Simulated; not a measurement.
# CH3AlBrOSb, SMILES [OH][Al]1[CH2][Sb]1[Br]: vertical energies of changing the electron count

Computed with an electronic-structure code, Python API.

Typed at the interpreter:
```pycon
>>> import dft as az
>>> def total_energy(molecule, charge=0, unpaired=0):
...     calc = (
...         molecule.calculation()
...         .basis(gaussian="def2-SVPD")
...         .functional("r2scan", dispersion="d3bj")
...     )
...     if charge:
...         calc = calc.charge(charge)
...     if unpaired:
...         calc = calc.spin("collinear", total=unpaired)
...     return calc.run().report["free_energy_ev"]
...
>>> GEOMETRY = """
... O    -0.98270    1.11070    2.22850
... Al   -0.55580    0.12880    0.77130
... C     0.65290   -1.03750   -0.25580
... Sb   -0.85200   -0.93680   -1.65960
... Br    0.01130    1.16370   -2.77640
... H    -0.69480    2.07710    1.99840
... H     1.64670   -0.54230   -0.57480
... H     0.86660   -2.02080    0.21250
... """
>>> mol = az.Crystal.molecule()
>>> for line in GEOMETRY.strip().splitlines():
...     symbol, *xyz = line.split()
...     mol = mol.atom(symbol, [float(v) for v in xyz])
...
>>> parent = total_energy(mol, 0, 0)
DeckWarning: the engine holds no damping parameters fitted to this dispersion correction and functional, so the run takes those fitted to r2scan beside the three-body term, which d3bj leaves out (hamiltonian.dispersion, under Limitations)
>>> cation = total_energy(mol, 1, 1)
>>> print(f"E(N)   = {parent:.5f} eV")
E(N)   = -86302.32787 eV
>>> print(f"E(N-1) = {cation:.5f} eV  (1 unpaired)")
E(N-1) = -86295.09791 eV  (1 unpaired)
>>> print(f"vertical ionisation energy {cation - parent:.3f} eV")
vertical ionisation energy 7.230 eV
>>> anion = total_energy(mol, -1, 1)
>>> print(f"E(N+1) = {anion:.5f} eV  (1 unpaired)")
E(N+1) = -86303.26313 eV  (1 unpaired)
>>> print(f"vertical electron affinity {parent - anion:.3f} eV" + ("" if anion < parent else " (unbound in this basis)"))
vertical electron affinity 0.935 eV
>>> print(f"fundamental gap IP - EA = {cation + anion - 2 * parent:.3f} eV")
fundamental gap IP - EA = 6.295 eV
```

At this unrelaxed geometry removing an electron costs 7.23 eV and adding one releases 0.94 eV.

Total energies depend on the basis set; only differences at equal settings carry meaning. Warnings are shown shortened and without file and line. The geometry is a force-field or estimated start, not a minimum of this method, and the basis set is short of its limit. All parts are taken at fixed geometry, without zero-point energy. At an unrelaxed start these energies can be a whole eV from those at the minimum, and a small affinity can change sign. def2 sets replace the cores of elements past krypton by effective core potentials. A dispersion term here runs with damping parameters fitted for another variant or functional. The whole script took 2.2 min on 1 thread of Arm Neoverse V2, with other jobs on the host, peak memory 0.67 GiB.
